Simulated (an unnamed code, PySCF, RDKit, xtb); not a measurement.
# Which structure has the formula C2H6AlO+?, part 2 of 2

Only the formula C2H6AlO+ is given (charge +1). Aim: find the structure of lowest free energy at 298.15 K, then its properties.

xtb, the unnamed code and PySCF; isolated molecules. The steps go on from the part before.

### Step 12. Free energies and the winner

Energies in kcal/mol from c885a; G adds the thermal terms to the CCSD(T)/def2-SVP + MP2/def2-TZVPP - MP2/def2-SVP energy. The columns left of the relaxed level are at the tight-binding geometries.

```csv
label,SMILES,spin,GFN2-xTB,HF/STO-3G,r2SCAN-D4/def2-SVP,PBE0-D3(BJ)/def2-SVP,HF/def2-SVP,MP2/def2-SVP,CCSD(T)/def2-SVP + MP2/def2-TZVPP - MP2/def2-SVP,G,share at equilibrium,T1
c885a,[CH3][CH2][Al][OH] ‡,singlet,0.0,0.0,0.0,0.0,0.0,0.0,0.0,0.0,100.0 %,0.013
c182a,[CH3][O][Al][CH3] ‡,singlet,7.7,-6.8,5.6,6.7,3.6,7.5,6.5,7.0,< 0.1 %,0.015
c082a,CC[OH+][Al],singlet,36.6,-20.5,18.7,9.3,6.3,12.1,10.4,11.8,< 0.1 %,0.010
```

‡ marks the bonded skeleton alone, with all bonds drawn single: no Lewis structure was assigned that passes a check against the bond lengths.

Lowest found: c885a, `[CH3][CH2][Al][OH]` ‡, a singlet of point group Cs. Bond lengths: C1–C2 1.531 Å, C2–Al3 1.929 Å, Al3–O4 1.614 Å, C1–H5 1.100 Å, C1–H6 1.099 Å, C1–H7 1.099 Å, C2–H8 1.105 Å, C2–H9 1.105 Å, O4–H10 0.956 Å. Some angles: C1–C2–Al3 115.6°, C2–Al3–O4 179.4°, C1–C2–H8 112.3°, C1–C2–H9 112.3°, Al3–C2–H8 104.8°, Al3–C2–H9 104.8°, C2–C1–H5 108.4°, C2–C1–H6 112.6°, C2–C1–H7 112.6°, Al3–O4–H10 179.7°.

```xyz
10

C    -2.7231    1.8197   -0.5834
C    -2.0908    0.7873    0.3543
Al   -0.5154   -0.0977   -0.3207
O     0.8020   -0.8292   -0.9000
H    -3.6055    2.2474   -0.0839
H    -3.0670    1.3772   -1.5289
H    -2.0443    2.6527   -0.8142
H    -1.7753    1.2325    1.3152
H    -2.7887   -0.0314    0.6070
H     1.5824   -1.2648   -1.2391
```

‡ marks the bonded skeleton alone, with all bonds drawn single: no Lewis structure was assigned that passes a check against the bond lengths.

### Step 13. Density, orbitals and dipole (PBE0/def2-TZVPD)

File input.yaml:

```yaml
crystal:
  periodic: [false, false, false]
  atoms:
    - {symbol: C, position_ang: [-2.723119, 1.819685, -0.583407]}
    - {symbol: C, position_ang: [-2.090846, 0.787298, 0.354344]}
    - {symbol: Al, position_ang: [-0.515361, -0.097653, -0.320680]}
    - {symbol: O, position_ang: [0.802000, -0.829172, -0.899971]}
    - {symbol: H, position_ang: [-3.605522, 2.247362, -0.083905]}
    - {symbol: H, position_ang: [-3.067010, 1.377162, -1.528885]}
    - {symbol: H, position_ang: [-2.044261, 2.652684, -0.814234]}
    - {symbol: H, position_ang: [-1.775312, 1.232547, 1.315205]}
    - {symbol: H, position_ang: [-2.788709, -0.031356, 0.607038]}
    - {symbol: H, position_ang: [1.582424, -1.264791, -1.239114]}
basis:
  gaussian:
    orbitals: def2-TZVPD
total_charge: 1
hamiltonian:
  xc: {name: PBE0}
output: {forces: true, orbitals: {seedname: orbitals}}
```

Started as:

```bash
dft run input.yaml --threads 1 --pin off --max-ram 2610MiB --events-out events.jsonl --progress --plain --runs-dir runs
```

The log of the run, cut to the lines that bear on the results:

```text
Warning: RAYON_NUM_THREADS=1 ignored (pool sized by the plan → 1); use --threads N
Functional definition: PBE0
  name "PBE0"
[...]
1132 factors; their error is unknown
[...]
mean field -10803.74516246 eV, -397.0303116790 hartree, gradient 5.9e-5 eV, S^2 0.000000; 0 other end points of the search recorded, 0 dependent functions left out
[...]
reference -10803.74519891 eV, -397.0303130185 hartree; 19, 19 occupied and 192, 192 virtual orbitals, 1132 factors
[...]
Atom 5 at    -3.067010     1.377162    -1.528885 Å, force     0.105563     0.105679     0.243015 eV/Å
Atom 6 at    -2.044261     2.652684    -0.814234 Å, force    -0.161980    -0.228002     0.056069 eV/Å
Atom 7 at    -1.775312     1.232547     1.315205 Å, force    -0.075146    -0.096868    -0.248435 eV/Å
Atom 8 at    -2.788709    -0.031356     0.607038 Å, force     0.167715     0.206005    -0.078769 eV/Å
Atom 9 at     1.582424    -1.264791    -1.239114 Å, force    -0.119505     0.065007     0.054939 eV/Å
Dipole moment:     0.233510    -0.232207     0.080236 e Å
```

It took 8.4 s on 1 thread of Arm Neoverse V2, shared host.

### Step 14. Frequencies after a tight-binding relaxation (GFN2-xTB)

File start.xyz:

```xyz
10
c885a
C     -2.723119     1.819685    -0.583407
C     -2.090846     0.787298     0.354344
Al    -0.515361    -0.097653    -0.320680
O      0.802000    -0.829172    -0.899971
H     -3.605522     2.247362    -0.083905
H     -3.067010     1.377162    -1.528885
H     -2.044261     2.652684    -0.814234
H     -1.775312     1.232547     1.315205
H     -2.788709    -0.031356     0.607038
H      1.582424    -1.264791    -1.239114
```

Started as:

```bash
xtb start.xyz --gfn 2 --ohess tight --chrg 1
```

The log of the run, cut to the lines that bear on the results:

```text
[...]
         ::                     SUMMARY                     ::
         :::::::::::::::::::::::::::::::::::::::::::::::::::::
         :: total energy             -12.083862289474 Eh    ::
         :: gradient norm              0.000175205611 Eh/a0 ::
         :: HOMO-LUMO gap              2.904349674627 eV    ::
         ::.................................................::
         :: SCC energy               -12.227767414958 Eh    ::
         :: -> isotropic ES            0.125772390019 Eh    ::
         :: -> anisotropic ES         -0.015679607239 Eh    ::
         :: -> anisotropic XC         -0.008834737370 Eh    ::
         :: -> dispersion             -0.003443988730 Eh    ::
         :: repulsion energy           0.143905125484 Eh    ::
         :: add. restraining           0.000000000000 Eh    ::
         :: total charge               1.000000000000 e     ::
         :::::::::::::::::::::::::::::::::::::::::::::::::::::
[...]
          | TOTAL ENERGY              -12.083862289429 Eh   |
          | TOTAL ENTHALPY            -12.001152176388 Eh   |
          | TOTAL FREE ENERGY         -12.037061182029 Eh   |
          | GRADIENT NORM               0.000174845352 Eh/α |
[...]
```

### Step 15. Electronic excitations (TD-B3LYP/def2-SVPD)

An in-house driver calls PySCF's response routines at TD-B3LYP/def2-SVPD; it has no typed input.

The log of the run:

```text
coarse grid: 8608 points
cycle   1  E = -396.8830590865  dE =  4.707e-01  |g| = 8.283e-01  |ddm| = 5.216e+00
cycle   2  E = -396.3625923083  dE =  5.205e-01  |g| = 1.761e+00  |ddm| = 2.557e+00
cycle   3  E = -397.0214165027  dE = -6.588e-01  |g| = 1.719e-01  |ddm| = 1.541e+00
cycle   4  E = -397.0265483846  dE = -5.132e-03  |g| = 1.080e-01  |ddm| = 3.287e-01
cycle   5  E = -397.0297039389  dE = -3.156e-03  |g| = 1.221e-02  |ddm| = 1.356e-01
cycle   6  E = -397.0297342128  dE = -3.027e-05  |g| = 5.010e-03  |ddm| = 2.243e-02
cycle   7  E = -397.0297403734  dE = -6.161e-06  |g| = 1.002e-03  |ddm| = 6.567e-03
final grid: 77752 points
cycle   8  E = -397.0966390541  dE = -1.715e-05  |g| = 5.199e-03  |ddm| = 5.663e-02
cycle   9  E = -397.0966294797  dE =  9.574e-06  |g| = 8.166e-03  |ddm| = 1.343e-02
cycle  10  E = -397.0966458025  dE = -1.632e-05  |g| = 9.355e-04  |ddm| = 7.975e-03
cycle  11  E = -397.0966459786  dE = -1.761e-07  |g| = 1.571e-04  |ddm| = 9.263e-04
cycle  12  E = -397.0966459831  dE = -4.497e-09  |g| = 7.146e-05  |ddm| = 2.925e-04
cycle  13  E = -397.0966459844  dE = -1.304e-09  |g| = 1.287e-05  |ddm| = 1.009e-04
cycle  14  E = -397.0966459844  dE = -4.457e-11  |g| = 2.484e-06  |ddm| = 2.906e-05
converged SCF energy = -397.0966459844

Static polarisability (au): isotropic 48.881, principal 39.041 42.128 65.474

Singlet excitations
state   eV       nm        f      main configurations
  1   5.8799    210.9   0.17733   H->L 0.95
  2   6.2340    198.9   0.00019   H-1->L 0.98
  3   6.5289    189.9   0.00576   H-2->L 0.76, H->L+1 0.23
  4   6.5663    188.8   0.00508   H-3->L 0.82, H->L+2 0.16
  5   6.8280    181.6   0.08419   H->L+1 0.75, H-2->L 0.23
  6   6.9337    178.8   0.07239   H->L+2 0.83, H-3->L 0.16
  7   7.2538    170.9   0.06076   H-4->L 0.94
  8   7.3977    167.6   0.00290   H-1->L+1 0.95

Triplet excitations (Tamm-Dancoff, eV): 4.7096 5.9984 6.0329
```

The roots found:

```csv
excited state,energy (eV),strength
1,5.880,0.1773
2,6.234,0.0002
3,6.529,0.0058
4,6.566,0.0051
5,6.828,0.0842
6,6.934,0.0724
7,7.254,0.0608
8,7.398,0.0029
```

### Step 16. NMR shieldings (GIAO PBE0/pcSseg-1)

An in-house driver calls PySCF's response routines at GIAO PBE0/pcSseg-1; it has no typed input.

The log of the run:

```text
coarse grid: 8608 points
cycle   1  E = -396.7720371269  dE =  4.837e-01  |g| = 7.953e-01  |ddm| = 2.757e+00
cycle   2  E = -396.4556533641  dE =  3.164e-01  |g| = 1.480e+00  |ddm| = 1.327e+00
cycle   3  E = -396.8926600248  dE = -4.370e-01  |g| = 1.370e-01  |ddm| = 8.225e-01
cycle   4  E = -396.8958259243  dE = -3.166e-03  |g| = 7.856e-02  |ddm| = 1.719e-01
cycle   5  E = -396.8974214253  dE = -1.596e-03  |g| = 9.067e-03  |ddm| = 6.544e-02
cycle   6  E = -396.8974366225  dE = -1.520e-05  |g| = 3.673e-03  |ddm| = 8.696e-03
cycle   7  E = -396.8974397672  dE = -3.145e-06  |g| = 8.713e-04  |ddm| = 2.790e-03
final grid: 77752 points
cycle   8  E = -396.9306540290  dE = -8.197e-06  |g| = 9.360e-03  |ddm| = 1.445e-02
cycle   9  E = -396.9306278889  dE =  2.614e-05  |g| = 1.463e-02  |ddm| = 1.470e-02
cycle  10  E = -396.9306728761  dE = -4.499e-05  |g| = 1.138e-03  |ddm| = 8.881e-03
cycle  11  E = -396.9306731406  dE = -2.645e-07  |g| = 1.508e-04  |ddm| = 7.308e-04
cycle  12  E = -396.9306731452  dE = -4.569e-09  |g| = 6.488e-05  |ddm| = 1.837e-04
cycle  13  E = -396.9306731461  dE = -9.597e-10  |g| = 1.405e-05  |ddm| = 5.985e-05
converged SCF energy = -396.9306731461

GIAO shielding tensors (ppm)
atom      isotropic    diamagn.    paramagn.     s11        s22        s33       span
  0 C      175.509     241.712     -66.203    167.969    171.055    187.503     19.534
  1 C      176.938     254.803     -77.866    154.429    181.735    194.650     40.221
  2 Al     485.819     796.619    -310.800    326.817    344.150    786.492    459.675
  3 O      296.889     389.751     -92.862    235.219    241.058    414.390    179.172
  4 H       28.987      23.243       5.744     23.874     26.167     36.921     13.047
  5 H       29.597      25.782       3.815     24.820     27.781     36.191     11.371
  6 H       29.597      26.638       2.959     24.820     27.781     36.191     11.371
  7 H       29.001      30.098      -1.096     23.980     27.012     36.013     12.034
  8 H       29.001      28.850       0.151     23.979     27.011     36.013     12.034
  9 H       27.007      30.229      -3.222     17.973     18.068     44.981     27.008
```

Isotropic shieldings (absolute, not shifts):

```csv
atoms,shielding (ppm)
C1,175.5
C2,176.9
Al3,485.8
O4,296.9
H5,28.99
H6,29.60
H7,29.60
H8,29.00
H9,29.00
H10,27.01
```

### Step 17. One electron fewer at the same geometry (PBE0/def2-TZVPD)

input.yaml: that of step 13 with these lines changed.

```diff
@@ -16,5 +16,7 @@
     orbitals: def2-TZVPD
-total_charge: 1
+total_charge: 2
+magnetization:
+  spin_polarized: true
+  initial_magnetization: 1
 hamiltonian:
-  xc: {name: PBE0}
-output: {forces: true, orbitals: {seedname: orbitals}}
+  xc: pbe0
```

Started as:

```bash
dft run input.yaml --threads 1 --pin off --max-ram 2610MiB --events-out events.jsonl --progress --plain --runs-dir runs
```

The log of the run, cut to the lines that bear on the results:

```text
Warning: RAYON_NUM_THREADS=1 ignored (pool sized by the plan → 1); use --threads N
[... 2 set-up lines as earlier in the session ...]
[...]
1132 factors; their error is unknown
[...]
mean field -10787.50090209 eV, -396.4333461212 hartree, gradient 1.9e-5 eV, S^2 0.753609; 8 other end points of the search recorded, 0 dependent functions left out
reference -10787.50093683 eV, -396.4333473979 hartree; 19, 18 occupied and 192, 193 virtual orbitals, 1132 factors
Total energy: -10787.50093683 eV, -396.4333473979 hartree
```

Run time: 33 s. Hardware: 1 thread of Arm Neoverse V2, shared host; peak memory 0.58 GiB.

Difference from the parent: 16.24 eV.

### Step 18. One electron more at the same geometry (PBE0/def2-TZVPD)

input.yaml: that of step 17 with these lines changed.

```diff
@@ -14,9 +14,5 @@
 basis:
-  gaussian:
-    orbitals: def2-TZVPD
-total_charge: 2
-magnetization:
-  spin_polarized: true
-  initial_magnetization: 1
-hamiltonian:
-  xc: pbe0
+  gaussian: {orbitals: def2-TZVPD}
+magnetization: {spin_polarized: true, initial_magnetization: 1}
+hamiltonian: {xc: pbe0}
+scf: {lower_state_search: "off"}
```

Started as:

```bash
dft run input.yaml --threads 1 --pin off --max-ram 2610MiB --events-out events.jsonl --progress --plain --runs-dir runs
```

The log of the run, cut to the lines that bear on the results:

```text
Warning: RAYON_NUM_THREADS=1 ignored (pool sized by the plan → 1); use --threads N
[... 2 set-up lines as earlier in the session ...]
[...]
1132 factors; their error is unknown
[...]
mean field -10809.10326096 eV, -397.2272181671 hartree, gradient 3.7e-6 eV, S^2 0.754070; 0 other end points of the search recorded, 0 dependent functions left out
reference -10809.10331767 eV, -397.2272202510 hartree; 20, 19 occupied and 191, 192 virtual orbitals, 1132 factors
Total energy: -10809.10331767 eV, -397.2272202510 hartree
Checks for a lower state left out: stability, starts, cluster_reference, orbital_swaps, neighbouring_geometries, increment
```

Wall time 8.4 s (1 thread of Arm Neoverse V2, shared host).

Parent less the species with the added electron: 5.36 eV.

### Step 19. The triplet at the same geometry (PBE0/def2-TZVPD)

input.yaml: that of step 18 with these lines changed.

```diff
@@ -14,5 +14,9 @@
 basis:
-  gaussian: {orbitals: def2-TZVPD}
-magnetization: {spin_polarized: true, initial_magnetization: 1}
-hamiltonian: {xc: pbe0}
-scf: {lower_state_search: "off"}
+  gaussian:
+    orbitals: def2-TZVPD
+total_charge: 1
+magnetization:
+  spin_polarized: true
+  initial_magnetization: 2
+hamiltonian:
+  xc: pbe0
```

Started as:

```bash
dft run input.yaml --threads 1 --pin off --max-ram 2610MiB --events-out events.jsonl --progress --plain --runs-dir runs
```

The log of the run, cut to the lines that bear on the results:

```text
Warning: RAYON_NUM_THREADS=1 ignored (pool sized by the plan → 1); use --threads N
[... 2 set-up lines as earlier in the session ...]
[...]
1132 factors; their error is unknown
[...]
mean field -10798.91761356 eV, -396.8529025290 hartree, gradient 2.5e-5 eV, S^2 2.009088; 4 other end points of the search recorded, 0 dependent functions left out
reference -10798.91766169 eV, -396.8529042978 hartree; 20, 18 occupied and 191, 193 virtual orbitals, 1132 factors
Total energy: -10798.91766169 eV, -396.8529042978 hartree
```

It took 24 s on 1 thread of Arm Neoverse V2, shared host; peak memory 0.57 GiB.

It lies 4.83 eV above the singlet.

### Step 20. Summary of results

What follows sums up all 2 parts.

| quantity | value |
| --- | --- |
| lowest structure found | [CH3][CH2][Al][OH] ‡, singlet, Cs |
| next finalist | [CH3][O][Al][CH3] ‡, singlet, 7.0 kcal/mol higher in G |
| share at equilibrium, among the finalists | 100.0 % |
| funnel | 83 starts, 62 minima at GFN2-xTB, 17 screening runs, 6 relaxed, 3 ranked |
| harmonic wavenumbers, lowest and highest (PBE0-D3(BJ)/def2-SVP) | 91 and 4027 cm⁻¹ |
| rotational constants, same geometry | 0.8594, 0.08368, 0.07852 cm⁻¹ |
| HOMO energy (PBE0/def2-TZVPD) | -13.96 eV |
| LUMO energy (PBE0/def2-TZVPD) | -7.07 eV |
| HOMO–LUMO gap (PBE0/def2-TZVPD) | 6.89 eV |
| lowest excitation (TD-B3LYP/def2-SVPD) | 5.88 eV (f = 0.177) |
| lowest triplet excitation, same level, Tamm-Dancoff | 4.71 eV |
| vertical ionisation energy | 16.24 eV |
| vertical recombination energy (electron added) | 5.36 eV |
| vertical triplet less singlet | +4.83 eV |

**Reading.** The lowest structure found is `[CH3][CH2][Al][OH]` ‡. The margin of 7.0 kcal/mol over the next finalist is beyond the usual error of the last level; it says nothing of structures that weren't ranked. GFN2-xTB, r2SCAN-D4/def2-SVP, PBE0-D3(BJ)/def2-SVP, HF/def2-SVP and MP2/def2-SVP already put its bonding pattern lowest among the structures in one piece; HF/STO-3G favours the singlet C1[CH2][AlH][OH+]1 (c958b, not a finalist). Lowest found is not proven lowest: the search is finite, and each finalist counts with one conformer. Patterns outside the rules of the enumeration were met only by chance.

‡ marks the bonded skeleton alone, with all bonds drawn single: no Lewis structure was assigned that passes a check against the bond lengths.
